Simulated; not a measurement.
This script for a rigid scan of one bond length of AlBFH3O, SMILES O[BH][AlH][F] with the DFT code, driven from Python holds a mistake.

The script, `run_scan.py`:
```python
from dataclasses import dataclass

import dft as az
import matplotlib.pyplot as plt
import numpy as np


@dataclass
class Options:
    basis_set: str = "def2-SVPX"
    xc: str = "hf"


settings = Options()


def main() -> None:
    albfh3o = (
        az.Crystal.molecule()
        .atom("O", (-1.0718, 1.2198, -0.7301))
        .atom("B", (-0.2781, 0.7486, 0.3307))
        .atom("Al", (0.8607, -0.9218, 0.0037))
        .atom("F", (0.9347, -1.7454, -1.5824))
        .atom("H", (-1.9847, 0.7931, -0.6389))
        .atom("H", (-0.2495, 1.3151, 1.3765))
        .atom("H", (1.8499, -1.4774, 1.1948))
    )

    symbols = [site.symbol for site in albfh3o.cartesian_sites]
    start = np.array([site.position_ang for site in albfh3o.cartesian_sites])
    axis = (start[4] - start[0]) / np.linalg.norm(start[4] - start[0])
    moving = [4]
    lengths, energies = [0.86, 0.93, 1.01, 1.11, 1.26, 1.52, 1.82, 2.23], []
    for length in lengths:
        xyz = start.copy()
        xyz[moving] += (length - np.linalg.norm(start[4] - start[0])) * axis
        point = az.Crystal.molecule()
        for symbol, place in zip(symbols, xyz):
            point = point.atom(symbol, place.tolist())
        job = (
            point.calculation()
            .basis(gaussian=settings.basis_set)
            .functional(settings.xc)
            .spin("collinear")
        )
        rep = job.run(threads=1, backend="cpu").report
        energies.append(rep["free_energy_ev"])
        print(f"r = {length:6.3f} A  E = {energies[-1]:.5f} eV  <S^2> = {abs(rep['mean_field']['state']['spin_squared']):.3f}")

    print("energy above the lowest point (eV):", [round(e - min(energies), 3) for e in energies])
    plt.figure(figsize=(4.5, 3))
    plt.plot(lengths, np.array(energies) - min(energies), "o-")
    plt.xlabel("bond length (A)")
    plt.ylabel("E - E(min) (eV)")
    plt.tight_layout()
    plt.savefig("scan.png", dpi=100)


if __name__ == "__main__":
    main()
```

```console
$ python run_scan.py
Traceback (most recent call last):
  File "run_scan.py", line 60, in <module>
    main()
    ~~~~^^
  File "run_scan.py", line 46, in main
    rep = job.run(threads=1, backend="cpu").report
          ~~~~~~~^^^^^^^^^^^^^^^^^^^^^^^^^^
  ...
dft.GaussianBasisError: pseudopotentials/gaussian/def2-svpx.bse can't be read: No such file or directory (os error 2)
```
(Library frames cut from the traceback.)

Find the fault and give the corrected script.

The fault: the library has no basis set of that name. The correction:

```diff
--- before
+++ after
@@ -9,3 +9,3 @@
 class Options:
-    basis_set: str = "def2-SVPX"
+    basis_set: str = "def2-SVP"
     xc: str = "hf"
```

After the fix:

```console
$ python run_scan.py
r =  0.860 A  E = -12039.79965 eV  <S^2> = 0.000
r =  0.930 A  E = -12040.08602 eV  <S^2> = 0.000
r =  1.010 A  E = -12040.00752 eV  <S^2> = 0.000
r =  1.110 A  E = -12039.56550 eV  <S^2> = 0.000
r =  1.260 A  E = -12038.58781 eV  <S^2> = 0.000
r =  1.520 A  E = -12036.90626 eV  <S^2> = 0.370
r =  1.820 A  E = -12036.90015 eV  <S^2> = 1.015
r =  2.230 A  E = -12037.28227 eV  <S^2> = 1.018
energy above the lowest point (eV): [0.286, 0.0, 0.079, 0.521, 1.498, 3.18, 3.186, 2.804]
```

Caveats:
- Total energies depend on the basis set; only differences at equal settings carry meaning.
- The rest of the molecule is held rigid at a force-field or estimated start geometry, and the basis set is modest; single-reference methods fail as a bond breaks.
- The expectation value of S² is noticeably off S(S+1) in at least one run, so that state is spin-contaminated.
- Hartree-Fock leaves correlation out, so bond, atomisation and ionisation energies come out well too low.
- It ran for 37 s on 1 thread of Arm Neoverse N1, on a shared host, peak memory 0.27 GiB.
